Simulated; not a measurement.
# Ag3IO: a trial structure relaxed, part 2 of 3

The task: take a trial cell of Ag3IO to zero force and stress.

DFT PBE, scalar-relativistic, plane waves, PAW.

### 4 Coarse relaxation

Contents of input.yaml:

```yaml
crystal:
  lattice:
    - [3.22430452, 1.86155308, 5.26526724]
    - [-3.22430452, 1.86155308, 5.26526724]
    - [0.0, -3.72310617, 5.26526724]
  atoms:
    - { symbol: Ag, position: [0.78534427, 0.25, 0.71465573] }
    - { symbol: Ag, position: [0.71465573, 0.78534427, 0.25] }
    - { symbol: Ag, position: [0.25, 0.71465573, 0.78534427] }
    - { symbol: Ag, position: [0.21465573, 0.75, 0.28534427] }
    - { symbol: Ag, position: [0.28534427, 0.21465573, 0.75] }
    - { symbol: Ag, position: [0.75, 0.28534427, 0.21465573] }
    - { symbol: I, position: [0.75, 0.75, 0.75] }
    - { symbol: I, position: [0.25, 0.25, 0.25] }
    - { symbol: O, position: [0.5, 0.5, 0.5] }
    - { symbol: O, position: [0.0, 0.0, 0.0] }
basis:
  ecutwfc: 420
kpoints:
  mp_grid: { grid: [4, 4, 4] }
hamiltonian:
  xc: pbe
scf:
  occupations: { method: gaussian, width: 0.1 }
  lower_state_search: "off"
output:
  forces: true
  stress: true
  eigenvalues: true
relax:
  adjacent_minimum: "off"
  f_tol: 0.04
  max_steps: 70
  cell: { stress_tol: 0.4 }
```

Command:

```sh
$ dft run input.yaml --threads 1 --pin off --max-ram 2560MiB --backend cpu --events-out ev --progress --plain --runs-dir out
```

The program printed:

```text
Warning: RAYON_NUM_THREADS=1 ignored (pool sized by the plan → 1); use --threads N
Engine: dft, aarch64-unknown-linux-gnu
[... 5 set-up lines as earlier in the session ...]
  parameter kappa = 0.804
  parameter beta = 0.06672455060314922
  exchange = pbe_x(kappa = kappa, mu = beta*pi^2/3)
  correlation = pbe_c(beta = beta)
Crystal: 10 atoms, lattice volume = 189.620 Å³
Basis set: ecut = 420 eV, 3719 PW (Γ), exchange–correlation on 90×90×90 points (8 copies of the dense FFT grid, shifted against one another)
Bands: 96, of which v1, the nominal top of the filled ones, is band 80 counted from 1 (79 counted from 0)
[... 1 set-up line as earlier in the session ...]
Space group: R-3c (ITA 167), of the structure as read, at distance tolerance 5.7e-5 Å
k-points: 13 of 64
Non-local potential: Ag, projectors of the file, l = 0: 3, l = 1: 2, l = 2: 2, l = 3: 1
Non-local potential: I, projectors of the file, l = 0: 2, l = 1: 2, l = 2: 2, l = 3: 2
Non-local potential: O, projectors of the file, l = 0: 2, l = 1: 2, l = 2: 1
PAW form: soft (Blöchl's): semilocal exchange-correlation on the pseudo side does not see the compensation charge
PAW one-centre angular grid: Ag, 590 points (default); XC on 64 Gauss nodes
PAW one-centre angular grid: I, 590 points (default); XC on 64 Gauss nodes
PAW one-centre angular grid: O, 110 points (default); XC on 64 Gauss nodes
Initial density: superposition of atomic densities (neutral atoms: chi_scale 0, normalization atom), corrected by the library's trained network
Initial wavefunctions: pseudopotential atomic-orbital guess
Functional: x = pbe(κ = 0.804, μ = 0.2195149727645171), c = pbe(β = 0.06672455060314922)
SCF iter   1: F=—  HF=-61699.147429 eV  |F-HF|=—  |Δ(HF+E_count)|=         —  Δρ=3.19e-3  dr2=2.67e-2  ethr=1.77e-3  ⟨swp⟩=5.6  Hψ=4374  notcnv=0  defer=20
preconditioner: auto → Resta (q_TF=auto, 2.652 Å⁻¹)  ε∞=8.2  [insulator: Δε(μ)=0.533 eV  Ē_g=9.655 eV  σ=0.100 eV  W_gap=0.76  n_scr=58 (ndim 8)  ℏωp=25.9 eV  f_vac=0.000  D(μ)=0.65/eV (n_scr^D=0)  ε∞_Penn≈8.2]
SCF iter   2: F=—  HF=-61699.144006 eV  |F-HF|=—  |Δ(HF+E_count)|=   3.42e-3  Δρ=1.46e-3  dr2=7.48e-3  ethr=1.67e-5  ⟨swp⟩=2.0  Hψ=1938  notcnv=0  defer=32
SCF iter   3: F=—  HF=-61699.142807 eV  |F-HF|=—  |Δ(HF+E_count)|=   1.20e-3  Δρ=3.53e-4  dr2=5.71e-4  ethr=4.67e-6  ⟨swp⟩=2.0  Hψ=1619  notcnv=0  defer=32
SCF iter   4: F=—  HF=-61699.142698 eV  |F-HF|=—  |Δ(HF+E_count)|=   1.08e-4  Δρ=1.15e-4  dr2=2.40e-5  ethr=3.57e-7  ⟨swp⟩=2.0  Hψ=1711  notcnv=0  defer=32
SCF iter   5: F=—  HF=-61699.142820 eV  |F-HF|=—  |Δ(HF+E_count)|=   1.21e-4  Δρ=3.54e-5  dr2=2.07e-6  ethr=1.50e-8  ⟨swp⟩=2.0  Hψ=1744  notcnv=0  defer=32
SCF iter   6: F=—  HF=-61699.142820 eV  |F-HF|=—  |Δ(HF+E_count)|=   4.23e-7  Δρ=8.17e-6  dr2=1.19e-7  ethr=1.30e-9  ⟨swp⟩=2.0  Hψ=1668  notcnv=0  defer=32
SCF iter   7: F=-61699.142820 eV  HF=-61699.142820 eV  |F-HF|=1.64e-9  |Δ(HF+E_count)|=   2.55e-8  Δρ=2.08e-6  dr2=6.90e-9  ethr=6.25e-11  ⟨swp⟩=10.6  Hψ=5859  notcnv=0
SCF 1 converged in 7 iterations: F = -61699.142820 eV  dr2 = 6.90e-9
relax step   1: F+E_penalty+E_count = -61699.14282004 eV  Δ(F+E_penalty+E_count) = +0.000e0 eV  max|allowed force component| = 1.066e-1 eV/Å  Δτ_max = 0.0000 Å  P = +4.685 GPa  Ω = 189.620 Å³  (7 SCF iters, dr2 threshold 1.00e-7 eV, accepted)
Crystal: 10 atoms, lattice volume = 205.252 Å³
Basis set: ecut = 420 eV, 4015 PW (Γ), exchange–correlation on 90×90×90 points (8 copies of the dense FFT grid, shifted against one another)
Initial density: handed on by an earlier stage of this run
Initial wavefunctions: those handed on with the density
iter 1 solved again at ethr=2.66e-5 eV; its pass at ethr=3.10e-3 eV (dr2=4.26e-2 eV) is discarded
SCF iter   1: F=—  HF=-61699.321455 eV  |F-HF|=—  |Δ(HF+E_count)|=         —  Δρ=4.39e-3  dr2=4.40e-2  ethr=2.66e-5  ⟨swp⟩=2.5  Hψ=5370  notcnv=0
preconditioner: auto → Resta (q_TF=auto, 2.617 Å⁻¹)  ε∞=8.3  [insulator: Δε(μ)=0.528 eV  Ē_g=9.224 eV  σ=0.100 eV  W_gap=0.79  n_scr=58 (ndim 8)  ℏωp=24.9 eV  f_vac=0.001  D(μ)=0.66/eV (n_scr^D=0)  ε∞_Penn≈8.3]
SCF iter   2: F=—  HF=-61699.313012 eV  |F-HF|=—  |Δ(HF+E_count)|=   8.44e-3  Δρ=2.18e-3  dr2=1.35e-2  ethr=2.66e-5  ⟨swp⟩=1.0  Hψ=1248  notcnv=0
SCF iter   3: F=—  HF=-61699.309664 eV  |F-HF|=—  |Δ(HF+E_count)|=   3.35e-3  Δρ=3.78e-4  dr2=4.44e-4  ethr=8.43e-6  ⟨swp⟩=2.1  Hψ=1818  notcnv=0
SCF iter   4: F=—  HF=-61699.309746 eV  |F-HF|=—  |Δ(HF+E_count)|=   8.25e-5  Δρ=1.23e-4  dr2=3.54e-5  ethr=2.78e-7  ⟨swp⟩=2.0  Hψ=1841  notcnv=0
SCF iter   5: F=—  HF=-61699.309744 eV  |F-HF|=—  |Δ(HF+E_count)|=   2.53e-6  Δρ=4.55e-5  dr2=3.14e-6  ethr=2.21e-8  ⟨swp⟩=2.2  Hψ=1808  notcnv=0
SCF iter   6: F=-61699.309744 eV  HF=-61699.309744 eV  |F-HF|=7.78e-8  |Δ(HF+E_count)|=   2.88e-7  Δρ=1.35e-5  dr2=3.06e-7  ethr=6.25e-10  ⟨swp⟩=7.2  Hψ=5388  notcnv=0
SCF 2 converged in 6 iterations: F = -61699.309744 eV  dr2 = 3.06e-7
relax step   2: F+E_penalty+E_count = -61699.30974396 eV  Δ(F+E_penalty+E_count) = -1.669e-1 eV  max|allowed force component| = 6.025e-2 eV/Å  Δτ_max = 0.0472 Å  P = -0.968 GPa  Ω = 205.252 Å³  energy of the carried Pulay correction = -1.652e-2 eV  (6 SCF iters, dr2 threshold 1.00e-6 eV, accepted)
Crystal: 10 atoms, lattice volume = 202.756 Å³
Basis set: ecut = 420 eV, 3887 PW (Γ), exchange–correlation on 90×90×90 points (8 copies of the dense FFT grid, shifted against one another)
iter 1 solved again at ethr=9.38e-7 eV; its pass at ethr=3.10e-3 eV (dr2=1.50e-3 eV) is discarded
SCF iter   1: F=—  HF=-61699.328804 eV  |F-HF|=—  |Δ(HF+E_count)|=         —  Δρ=1.01e-3  dr2=1.59e-3  ethr=9.38e-7  ⟨swp⟩=2.0  Hψ=5250  notcnv=0
preconditioner: auto → Resta (q_TF=auto, 2.623 Å⁻¹)  ε∞=8.3  [insulator: Δε(μ)=0.550 eV  Ē_g=9.284 eV  σ=0.100 eV  W_gap=0.79  n_scr=58 (ndim 8)  ℏωp=25.0 eV  f_vac=0.000  D(μ)=0.66/eV (n_scr^D=0)  ε∞_Penn≈8.3]
SCF iter   2: F=—  HF=-61699.328431 eV  |F-HF|=—  |Δ(HF+E_count)|=   3.73e-4  Δρ=5.39e-4  dr2=4.96e-4  ethr=9.38e-7  ⟨swp⟩=1.1  Hψ=1294  notcnv=0
SCF iter   3: F=—  HF=-61699.328468 eV  |F-HF|=—  |Δ(HF+E_count)|=   3.71e-5  Δρ=8.56e-5  dr2=1.45e-5  ethr=3.10e-7  ⟨swp⟩=2.0  Hψ=1819  notcnv=0
SCF iter   4: F=—  HF=-61699.328466 eV  |F-HF|=—  |Δ(HF+E_count)|=   1.54e-6  Δρ=2.79e-5  dr2=1.58e-6  ethr=9.06e-9  ⟨swp⟩=2.0  Hψ=2174  notcnv=0
iter 5 did not close the SCF: its close was put off for the readings that it lacked (scf_convergence_deferred on its scf_iter line)
SCF iter   5: F=-61699.328466 eV  HF=-61699.328466 eV  |F-HF|=1.56e-8  |Δ(HF+E_count)|=   1.97e-7  Δρ=9.70e-6  dr2=1.57e-7  ethr=9.85e-10  ⟨swp⟩=2.0  Hψ=1697  notcnv=0
SCF iter   6: F=-61699.328466 eV  HF=-61699.328466 eV  |F-HF|=3.99e-9  |Δ(HF+E_count)|=   1.91e-8  Δρ=3.34e-6  dr2=1.54e-8  ethr=9.83e-11  ⟨swp⟩=4.9  Hψ=4930  notcnv=0
SCF 3 converged in 6 iterations: F = -61699.328466 eV  dr2 = 1.54e-8
relax step   3: F+E_penalty+E_count = -61699.32846613 eV  Δ(F+E_penalty+E_count) = -1.872e-2 eV  max|allowed force component| = 5.226e-2 eV/Å  Δτ_max = 0.0189 Å  P = -0.248 GPa  Ω = 202.756 Å³  energy of the carried Pulay correction = -1.397e-2 eV  (6 SCF iters, dr2 threshold 1.00e-6 eV, accepted)
Crystal: 10 atoms, lattice volume = 201.974 Å³
Basis set: ecut = 420 eV, 3863 PW (Γ), exchange–correlation on 90×90×90 points (8 copies of the dense FFT grid, shifted against one another)
iter 1 solved again at ethr=2.31e-5 eV; its pass at ethr=3.10e-3 eV (dr2=3.70e-2 eV) is discarded
SCF iter   1: F=—  HF=-61699.363132 eV  |F-HF|=—  |Δ(HF+E_count)|=         —  Δρ=5.33e-3  dr2=3.69e-2  ethr=2.31e-5  ⟨swp⟩=2.1  Hψ=5783  notcnv=0
preconditioner: auto → Resta (q_TF=auto, 2.624 Å⁻¹)  ε∞=8.2  [insulator: Δε(μ)=0.547 eV  Ē_g=9.308 eV  σ=0.100 eV  W_gap=0.83  n_scr=58 (ndim 8)  ℏωp=25.1 eV  f_vac=0.001  D(μ)=0.67/eV (n_scr^D=0)  ε∞_Penn≈8.2]
SCF iter   2: F=—  HF=-61699.354032 eV  |F-HF|=—  |Δ(HF+E_count)|=   9.10e-3  Δρ=2.79e-3  dr2=9.60e-3  ethr=2.31e-5  ⟨swp⟩=2.3  Hψ=1747  notcnv=0
SCF iter   3: F=—  HF=-61699.351477 eV  |F-HF|=—  |Δ(HF+E_count)|=   2.55e-3  Δρ=4.24e-4  dr2=2.07e-4  ethr=6.00e-6  ⟨swp⟩=2.0  Hψ=1795  notcnv=0
SCF iter   4: F=—  HF=-61699.351565 eV  |F-HF|=—  |Δ(HF+E_count)|=   8.74e-5  Δρ=1.31e-4  dr2=2.97e-5  ethr=1.30e-7  ⟨swp⟩=2.8  Hψ=2426  notcnv=0
SCF iter   5: F=—  HF=-61699.351649 eV  |F-HF|=—  |Δ(HF+E_count)|=   8.41e-5  Δρ=4.32e-5  dr2=3.10e-6  ethr=1.85e-8  ⟨swp⟩=2.1  Hψ=2109  notcnv=0
SCF iter   6: F=-61699.351650 eV  HF=-61699.351650 eV  |F-HF|=1.89e-8  |Δ(HF+E_count)|=   1.28e-6  Δρ=7.96e-6  dr2=8.56e-8  ethr=1.07e-10  ⟨swp⟩=4.8  Hψ=5773  notcnv=0
SCF 4 converged in 6 iterations: F = -61699.351650 eV  dr2 = 8.56e-8
relax step   4: F+E_penalty+E_count = -61699.35164995 eV  Δ(F+E_penalty+E_count) = -2.318e-2 eV  max|allowed force component| = 1.117e-2 eV/Å  Δτ_max = 0.1182 Å  P = -0.031 GPa  Ω = 201.974 Å³  energy of the carried Pulay correction = -1.317e-2 eV  (6 SCF iters, dr2 threshold 1.71e-7 eV, accepted)
Initial wavefunctions: pseudopotential atomic-orbital guess (no wavefunctions were taken with the density)
iter 1 solved again at ethr=1.20e-7 eV; its pass at ethr=3.10e-3 eV (dr2=1.91e-4 eV) is discarded
SCF iter   1: F=—  HF=-61699.360294 eV  |F-HF|=—  |Δ(HF+E_count)|=         —  Δρ=7.14e-4  dr2=6.03e-5  ethr=1.20e-7  ⟨swp⟩=3.2  Hψ=7537  notcnv=0
preconditioner: auto → Resta (q_TF=auto, 2.624 Å⁻¹)  ε∞=8.3  [insulator: Δε(μ)=0.544 eV  Ē_g=9.302 eV  σ=0.100 eV  W_gap=0.83  n_scr=58 (ndim 8)  ℏωp=25.1 eV  f_vac=0.001  D(μ)=0.67/eV (n_scr^D=0)  ε∞_Penn≈8.3]
SCF iter   2: F=—  HF=-61699.365900 eV  |F-HF|=—  |Δ(HF+E_count)|=   5.61e-3  Δρ=3.56e-4  dr2=1.06e-5  ethr=3.77e-8  ⟨swp⟩=2.0  Hψ=1847  notcnv=0
SCF iter   3: F=—  HF=-61699.367974 eV  |F-HF|=—  |Δ(HF+E_count)|=   2.07e-3  Δρ=4.52e-5  dr2=4.08e-7  ethr=6.62e-9  ⟨swp⟩=2.0  Hψ=1847  notcnv=0
iter 4 did not close the SCF: its close was put off for the readings that it lacked (scf_convergence_deferred on its scf_iter line)
SCF iter   4: F=-61699.368001 eV  HF=-61699.368001 eV  |F-HF|=2.27e-8  |Δ(HF+E_count)|=   2.71e-5  Δρ=1.91e-6  dr2=4.50e-9  ethr=2.55e-10  ⟨swp⟩=2.0  Hψ=1847  notcnv=0
iter 5 did not close the SCF: its close was put off for the readings that it lacked (scf_convergence_deferred on its scf_iter line)
SCF iter   5: F=-61699.368001 eV  HF=-61699.368001 eV  |F-HF|=2.58e-9  |Δ(HF+E_count)|=   2.14e-8  Δρ=7.18e-7  dr2=1.06e-9  ethr=2.81e-12  ⟨swp⟩=2.1  Hψ=2060  notcnv=0
SCF iter   6: F=-61699.368001 eV  HF=-61699.368001 eV  |F-HF|=8.73e-11  |Δ(HF+E_count)|=   2.61e-9  Δρ=2.73e-7  dr2=1.15e-10  ethr=1.00e-12  ⟨swp⟩=3.4  Hψ=4176  notcnv=0
SCF 5 converged in 6 iterations: F = -61699.368001 eV  dr2 = 1.15e-10
relax step   5: F+E_penalty+E_count = -61699.36800098 eV  Δ(F+E_penalty+E_count) = -1.635e-2 eV  max|allowed force component| = 1.122e-2 eV/Å  Δτ_max = 0.0000 Å  P = +0.057 GPa  Ω = 201.974 Å³  stress off target by 7.72e-2 GPa  SCF on the basis re-selected at this cell (its energy is not comparable with the rows above)  (6 SCF iters)
basis re-selected at this cell: Δ(F+E_penalty+E_count) = -1.635e-2 eV, ΔP = +0.088 GPa vs the last step (what re-selecting the basis moved, of the pressure what is left beyond the Pulay correction that the steps carried, after the strain that the cell walked since its last selection, with what the two solves' SCF thresholds leave and, on support functions, any second-order correction that the steps lacked; it is no measure of the basis error at this ecutwfc). This SCF's stress stands 7.72e-2 GPa from its target on what of the cell is left free (relax.cell.stress_tol is 4.00e-1 GPa) and its largest allowed force component is 1.12e-2 eV/Å (relax.f_tol is 4.00e-2 eV/Å): within both
SCF converged after 6 iterations
Free energy (F): -61699.368001 eV
Harris-Foulkes:  -61699.368001 eV  (|F-HF|=8.73e-11)
Internal energy: -61699.364648 eV  (E = F + TS)
E sigma→0 (E₀):  -61699.366325 eV
Entropy (-TS):   -0.003353 eV (-0.335 meV/atom)
Fermi energy:    11.508250 eV
--- Per-component energies (eV) ---
  E_band       = -2480.455340
  E_kinetic    = 3888.530661
  E_local      = -19790.700387  (includes V_loc(G=0)·N_el)
  E_nonlocal   = 411.269544
  E_hartree    = 9121.223255
  E_xc         = -1502.952768
  E_vxc        = -1841.156302  (∫ρ·V_xc dr)
  E_paw        = -33372.114440  (= ΣΔE_a)
  E_vpaw       = -3390.851217  (= ΣTr[D̂ρ^β])
  E_aug_tail   = 0.006795  (compensation charges beyond the density's cutoff)
  E_ewald      = -20454.627308
  E_smearing   = -0.003353  (= −TS)
  E_closure    = 0.000000  (closes the sum)
  Σ components = -61699.368001   (vs F -61699.368001, Δ=0.00e0)
--- Forces (eV/Å), atoms counted from 1 ---
  atom   1  Ag    -0.00561006    -0.00971692    -0.00000000
  atom   2  Ag     0.01122013     0.00000000    -0.00000000
  atom   3  Ag    -0.00561006     0.00971692     0.00000000
  atom   4  Ag     0.00561006     0.00971692     0.00000000
  atom   5  Ag    -0.01122013    -0.00000000     0.00000000
  atom   6  Ag     0.00561006    -0.00971692    -0.00000000
  atom   7  I      0.00000000    -0.00000000     0.00000000
  atom   8  I     -0.00000000     0.00000000     0.00000000
  atom   9  O      0.00000000    -0.00000000    -0.00000000
  atom  10  O      0.00000000     0.00000000     0.00000000
  max |Σ_I F_I| component: 2.02e-18 eV/Å
--- Stress (GPa, compression-positive) ---
        0.047302       0.000000      -0.000000
        0.000000       0.047302      -0.000000
       -0.000000      -0.000000       0.077179
  P = ⅓ Tr σ = 0.0573 GPa (0.573 kbar)
--- Band table (eV; the first three rows and the last of 13) ---
  k-point 0: bands = ["-79.0986", "-79.0971", "-79.0971", "-79.0970", "-79.0963", "-79.0963", "-42.6555", "-42.6555", "-42.6550", "-42.6493", "-42.6493", "-42.6482", "-42.6455", "-42.6446", "-42.6446", "-42.6376", "-42.6371", "-42.6371", "-42.5767", "-42.5556", "-42.5556", "-42.5552", "-42.5471", "-42.5471", "-33.8211", "-33.8210", "-33.8209", "-33.8209", "-33.8208", "-33.8208", "-33.8202", "-33.8202", "-33.8202", "-33.8202", "-5.9723", "-5.6786", "-1.5844", "-1.2986", "5.8587", "5.8587", "5.8788", "7.5913", "7.5913", "7.6013", "7.6765", "7.6765", "7.7117", "7.7150", "7.7150", "7.8499", "7.8655", "7.8655", "8.1062", "8.1260", "8.1260", "8.2245", "8.2245", "8.2395", "8.2785", "8.4587", "8.4587", "8.4735", "8.5961", "8.5961", "8.7609", "8.7901", "8.7901", "9.0169", "9.0748", "9.0883", "9.0883", "9.2229", "9.2229", "9.2233", "9.2741", "9.2741", "9.2908", "10.6535", "10.7468", "10.7468", "10.7660", "14.7071", "14.7071", "15.1761", "15.1761", "15.2145", "16.6581", "17.9236", "17.9236", "17.9822", "18.7520", "18.7520", "18.8488", "19.8073", "19.8852", "19.8852"]
  k-point 1: bands = ["-79.0984", "-79.0973", "-79.0970", "-79.0969", "-79.0965", "-79.0964", "-42.6544", "-42.6542", "-42.6536", "-42.6500", "-42.6486", "-42.6477", "-42.6457", "-42.6449", "-42.6436", "-42.6390", "-42.6385", "-42.6383", "-42.5738", "-42.5588", "-42.5546", "-42.5542", "-42.5485", "-42.5485", "-33.8211", "-33.8210", "-33.8209", "-33.8209", "-33.8208", "-33.8208", "-33.8202", "-33.8202", "-33.8202", "-33.8202", "-5.9296", "-5.7221", "-1.5281", "-1.3217", "5.9799", "6.0451", "6.0608", "7.0725", "7.1697", "7.2654", "7.2701", "7.3557", "7.4555", "7.4573", "7.5573", "7.5604", "7.7864", "7.7933", "8.0882", "8.1019", "8.2485", "8.2798", "8.3447", "8.3556", "8.3959", "8.3984", "8.4269", "8.6510", "8.6534", "8.6715", "8.7143", "8.7510", "8.8803", "8.9012", "9.0960", "9.1634", "9.1652", "9.1764", "9.3128", "9.3173", "9.7584", "9.9526", "9.9611", "10.7570", "10.7750", "11.0376", "11.9847", "14.0172", "15.0410", "15.0528", "15.1453", "15.1849", "16.8203", "17.1561", "17.5153", "17.5608", "17.7601", "17.8144", "18.4834", "19.2651", "19.3342", "20.3916"]
  k-point 2: bands = ["-79.0978", "-79.0978", "-79.0967", "-79.0967", "-79.0967", "-79.0967", "-42.6520", "-42.6520", "-42.6509", "-42.6509", "-42.6503", "-42.6503", "-42.6426", "-42.6426", "-42.6420", "-42.6420", "-42.6410", "-42.6410", "-42.5665", "-42.5665", "-42.5517", "-42.5517", "-42.5515", "-42.5515", "-33.8210", "-33.8210", "-33.8208", "-33.8208", "-33.8208", "-33.8208", "-33.8202", "-33.8202", "-33.8202", "-33.8202", "-5.8262", "-5.8262", "-1.4084", "-1.4084", "6.3987", "6.3987", "6.5655", "6.5655", "6.5757", "6.5757", "6.9294", "6.9294", "7.3552", "7.3552", "7.3592", "7.3592", "7.9400", "7.9400", "7.9481", "7.9481", "8.3577", "8.3577", "8.4398", "8.4398", "8.4451", "8.4451", "8.5672", "8.5672", "8.6005", "8.6005", "8.6152", "8.6152", "8.8427", "8.8427", "9.1213", "9.1213", "9.3885", "9.3885", "9.3966", "9.3966", "10.6005", "10.6005", "10.6190", "10.6190", "10.9429", "10.9429", "13.6016", "13.6016", "15.3625", "15.3625", "15.4101", "15.4101", "15.4450", "15.4450", "16.7636", "16.7636", "16.8020", "16.8020", "20.3441", "20.3441", "20.4423", "20.4423"]
  k-point 12: bands = ["-79.0978", "-79.0978", "-79.0967", "-79.0967", "-79.0967", "-79.0967", "-42.6513", "-42.6513", "-42.6506", "-42.6506", "-42.6506", "-42.6506", "-42.6423", "-42.6423", "-42.6423", "-42.6423", "-42.6416", "-42.6416", "-42.5663", "-42.5663", "-42.5517", "-42.5517", "-42.5517", "-42.5517", "-33.8210", "-33.8210", "-33.8208", "-33.8208", "-33.8208", "-33.8208", "-33.8202", "-33.8202", "-33.8202", "-33.8202", "-5.8261", "-5.8261", "-1.4070", "-1.4070", "6.3963", "6.3963", "6.5666", "6.5666", "6.5666", "6.5666", "6.9413", "6.9413", "7.3441", "7.3441", "7.3441", "7.3441", "7.9538", "7.9538", "7.9538", "7.9538", "8.3614", "8.3614", "8.4352", "8.4352", "8.4352", "8.4352", "8.5601", "8.5601", "8.6059", "8.6059", "8.6059", "8.6059", "8.8454", "8.8454", "9.1139", "9.1139", "9.3931", "9.3931", "9.3931", "9.3931", "10.6206", "10.6206", "10.6206", "10.6206", "10.9500", "10.9500", "13.6209", "13.6209", "15.3796", "15.3796", "15.3796", "15.3796", "15.4932", "15.4932", "16.7710", "16.7710", "16.7710", "16.7710", "20.3978", "20.3978", "20.3978", "20.3978"]
--- Relaxed structure (4 steps of the walk, 4 accepted, 1 SCFs on fresh bases) ---
  F+E_penalty+E_count = -61699.36800098 eV   max|allowed force component| = 1.122e-2 eV/Å   (the final SCF, on the basis selected at the relaxed cell)
  cell:  # Å, volume = 201.9744 Å³
    - [3.299444855129958, 1.9049353735902843, 5.355796202517467]
    - [-3.299444855129958, 1.9049353735902843, 5.355796202517467]
    - [2.6589534463446082e-33, -3.809870752266536, 5.355796200708503]
  atoms:
    - { symbol: Ag, position: [0.7567733586847412, 0.25, 0.743226641315259] }
    - { symbol: Ag, position: [0.7432266413152588, 0.756773358684741, 0.2500000000000001] }
    - { symbol: Ag, position: [0.24999999999999994, 0.7432266413152588, 0.7567733586847412] }
    - { symbol: Ag, position: [0.24322664131525884, 0.7500000000000001, 0.25677335868474116] }
    - { symbol: Ag, position: [0.25677335868474116, 0.2432266413152588, 0.75] }
    - { symbol: Ag, position: [0.7499999999999998, 0.2567733586847411, 0.2432266413152587] }
    - { symbol: I, position: [0.7500000000000001, 0.7500000000000001, 0.75] }
    - { symbol: I, position: [0.25, 0.25, 0.25] }
    - { symbol: O, position: [0.5, 0.5, 0.5] }
    - { symbol: O, position: [1.076029552851833e-19, -1.0760295530563927e-19, -1.022801711296452e-29] }
```

It took 2.4 min on 1 thread of Arm Neoverse N1, shared host; peak memory 0.58 GiB.

The steps of the relaxation:

```csv
step,E - E(step 1) (eV/cell),largest force component (eV/Å),pressure (GPa),volume (Å³)
1,0.0000,0.1066,4.69,189.62
2,-0.1669,0.0603,-0.97,205.25
3,-0.1856,0.0523,-0.25,202.76
4,-0.2088,0.0112,-0.03,201.97
5,-0.2252,0.0112,0.06,201.97
```

Step 1 is the start. Step 5 repeats the geometry before it on a plane-wave basis chosen anew for that cell, so its energy need not be comparable with the rows above.

Lengths and angles in the start's conventional setting:

|  | before | after | change |
| --- | --- | --- | --- |
| a (Å) | 6.449 | 6.599 | +2.3 % |
| b (Å) | 6.449 | 6.599 | +2.3 % |
| c (Å) | 15.796 | 16.067 | +1.7 % |
| volume (Å³/atom) | 18.96 | 20.20 | +6.5 % |
| shortest distance (Å) | 2.291 | 2.329 | +1.6 % |
| space group (0.01 Å) | R-3c | R-3c | same |

The run keeps the 12 symmetry operations of the start, so it could not have lowered the symmetry.

[end of part 2 of 3]
